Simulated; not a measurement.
# Na2PtCl6 (element-swapped structure): how the settings move a single-point run

Question: which choices in the input matter for Na2PtCl6 (element-swapped structure)?

Program: an electronic-structure code. Level of theory: reference: DFT PBE, plane waves, PAW, scalar-relativistic, no spin polarisation. These are calculated values, not measurements.

**1. The structure to begin with**

Symmetry: Fm-3m, No. 225, cubic system. Conventional cell: a = 9.537 Å, b = 9.537 Å, c = 9.537 Å, α = 90.00°, β = 90.00°, γ = 90.00°. Pt (site symmetry m-3m) has 6 Cl at 2.24 Å as nearest neighbours. Around Na (site symmetry -43m) lie 12 Cl at 3.37 Å. Cl (site symmetry 4mm) has 1 Pt at 2.24 Å as nearest neighbours.

Coordinates:

```cif
data_structure
_symmetry_space_group_name_H-M 'P 1'
_symmetry_Int_Tables_number 1
_cell_length_a 6.7437
_cell_length_b 6.7437
_cell_length_c 6.7437
_cell_angle_alpha 60.000
_cell_angle_beta 60.000
_cell_angle_gamma 60.000
_cell_volume 216.86
loop_
_atom_site_label
_atom_site_type_symbol
_atom_site_fract_x
_atom_site_fract_y
_atom_site_fract_z
_atom_site_occupancy
Pt1 Pt 0.00000 0.00000 0.00000 1
Na1 Na 0.25000 0.25000 0.25000 1
Na2 Na 0.75000 0.75000 0.75000 1
Cl1 Cl 0.76500 0.23500 0.23500 1
Cl2 Cl 0.23500 0.76500 0.23500 1
Cl3 Cl 0.23500 0.76500 0.76500 1
Cl4 Cl 0.76500 0.23500 0.76500 1
Cl5 Cl 0.23500 0.23500 0.76500 1
Cl6 Cl 0.76500 0.76500 0.23500 1
```

**2. Reference**

Contents of input.yaml:

```yaml
crystal:
  lattice:
    - [0.0, 4.768521, 4.768521]
    - [4.768521, 0.0, 4.768521]
    - [4.768521, 4.768521, 0.0]
  atoms:
    - { symbol: Pt, position: [0.0, 0.0, 0.0] }
    - { symbol: Na, position: [0.25, 0.25, 0.25] }
    - { symbol: Na, position: [0.75, 0.75, 0.75] }
    - { symbol: Cl, position: [0.765, 0.235, 0.235] }
    - { symbol: Cl, position: [0.235, 0.765, 0.235] }
    - { symbol: Cl, position: [0.235, 0.765, 0.765] }
    - { symbol: Cl, position: [0.765, 0.235, 0.765] }
    - { symbol: Cl, position: [0.235, 0.235, 0.765] }
    - { symbol: Cl, position: [0.765, 0.765, 0.235] }
  symmetry: { tolerance: 0.0003 }
kpoints:
  mp_grid: { grid: [3, 3, 3], shift: [0, 0, 0] }
magnetization:
  spin_polarized: false
scf:
  occupations: { method: methfessel_paxton, width: 0.0906 }
hamiltonian:
  pseudopotentials: { kind: paw }
  xc: pbe
basis:
  ecutwfc: 420
output:
  forces: true
  stress: true
  eigenvalues: true
```

On the command line:

```console
dft run input.yaml --threads 1 --pin off --max-ram 2560MiB --backend cpu --events-out ev --progress --plain --runs-dir out
```

**3. Variant: mp_grid.shift [0.5, 0.5, 0.5]**

input.yaml, as its differences from that of step 2:

```diff
@@ -17,3 +17,3 @@
 kpoints:
-  mp_grid: { grid: [3, 3, 3], shift: [0, 0, 0] }
+  mp_grid: { grid: [3, 3, 3], shift: [0.5, 0.5, 0.5] }
 magnetization:
@@ -31 +31,5 @@
   eigenvalues: true
+  write_density: true
+  write_potential: true
+  elf: true
+  volumetric_format: npy
```

**4. Changing settings: ecutwfc 29.4 Ry**

input.yaml, as its differences from that of step 2:

```diff
@@ -26,3 +26,3 @@
 basis:
-  ecutwfc: 420
+  ecutwfc: "29.4 Ry"
 output:
@@ -31 +31,5 @@
   eigenvalues: true
+  write_density: true
+  write_potential: true
+  elf: true
+  volumetric_format: npy
```

**5. Variant: occupations.method fermi_dirac, occupations.width 0.025**

input.yaml, as its differences from that of step 2:

```diff
@@ -21,3 +21,3 @@
 scf:
-  occupations: { method: methfessel_paxton, width: 0.0906 }
+  occupations: { method: fermi_dirac, width: 0.025 }
 hamiltonian:
```

**6. Changed: mp_grid.grid [2, 2, 2], occupations.method tetrahedron, width left out**

input.yaml, as its differences from that of step 2:

```diff
@@ -17,3 +17,3 @@
 kpoints:
-  mp_grid: { grid: [3, 3, 3], shift: [0, 0, 0] }
+  mp_grid: { grid: [2, 2, 2], shift: [0, 0, 0] }
 magnetization:
@@ -21,3 +21,3 @@
 scf:
-  occupations: { method: methfessel_paxton, width: 0.0906 }
+  occupations: { method: tetrahedron }
 hamiltonian:
```

What does the calculation give? Wanted: for each run, ending; energy change; pressure; gap; force.

The runs gave:

| run | ending | energy change | pressure (GPa) | gap (eV) | force (eV/Å) | cycles | time |
| --- | --- | --- | --- | --- | --- | --- | --- |
| reference | converged | 0 | 5.8 | 2.51 | 1.67 | 7 | 3.1 s |
| 1: mp_grid.shift [0.5, 0.5, 0.5] | converged | -0.1 meV/atom | 5.8 | 2.35 | 1.67 | 7 | 6 s |
| 2: ecutwfc 29.4 Ry | converged | +0.1 meV/atom | 5.8 | 2.51 | 1.67 | 7 | 3.9 s |
| 3: occupations.method fermi_dirac, occupations.width 0.025 | converged | 0.0 meV/atom (σ→0) | 5.8 | 2.51 | 1.67 | 7 | 3.1 s |
| 4: mp_grid.grid [2, 2, 2], occupations.method tetrahedron, width left out | converged | +3.4 meV/atom (σ→0) | 5.9 | 2.09 | 1.65 | 7 | 2.4 s |

Times don't compare one to one where runs were asked for different outputs or read a saved state (see the inputs); cycles may leave out searches for a lower state.

Residual by cycle in the longest SCF loop of each run; runs are numbered as in the table. The quantity is the density residual dr2, in eV.

| cycle | reference | run 1 | run 2 | run 3 | run 4 |
| --- | --- | --- | --- | --- | --- |
| 1 | 0.00206 | 0.00207 | 0.00207 | 0.00191 | 0.00206 |
| 2 | 5.2e-4 | 5.1e-4 | 5.2e-4 | 6.5e-4 | 9.3e-4 |
| 3 | 1.5e-4 | 1.4e-4 | 1.4e-4 | 4.2e-4 | 1.8e-4 |
| 4 | 1.9e-5 | 1.9e-5 | 1.9e-5 | 2.8e-5 | 2.3e-5 |
| 5 | 2.7e-6 | 2.7e-6 | 2.6e-6 | 5.9e-6 | 3.2e-6 |
| 6 | 2.4e-7 | 2.4e-7 | 2.3e-7 | 3.8e-7 | 2.1e-7 |
| 7 | 1.4e-8 | 1.2e-8 | 1.1e-8 | 1.1e-8 | 6.3e-9 |

What this shows: Run 2 ran under the cutoff that the potentials recommend, as the log warns, so basis error is mixed into its values. The gap of the reference lacks spin-orbit coupling, though the cell holds Pt.

The reference has limits of its own: spin-orbit coupling, which can shrink the gap with elements this heavy, is left out; the cell is far from equilibrium (6 GPa, forces up to 1.7 eV/Å), so its values aren't those of the relaxed material; the structure is made up and not relaxed.

These are semilocal Kohn-Sham gaps, which aren't the measured quantity. Such gaps usually fall short of the measured ones.

Cost: 5 timed runs behind this (inputs of 9 atoms) took 2.4 to 6 s of wall time each (median 3.1 s), on one thread (processor not recorded). The program was a development build.
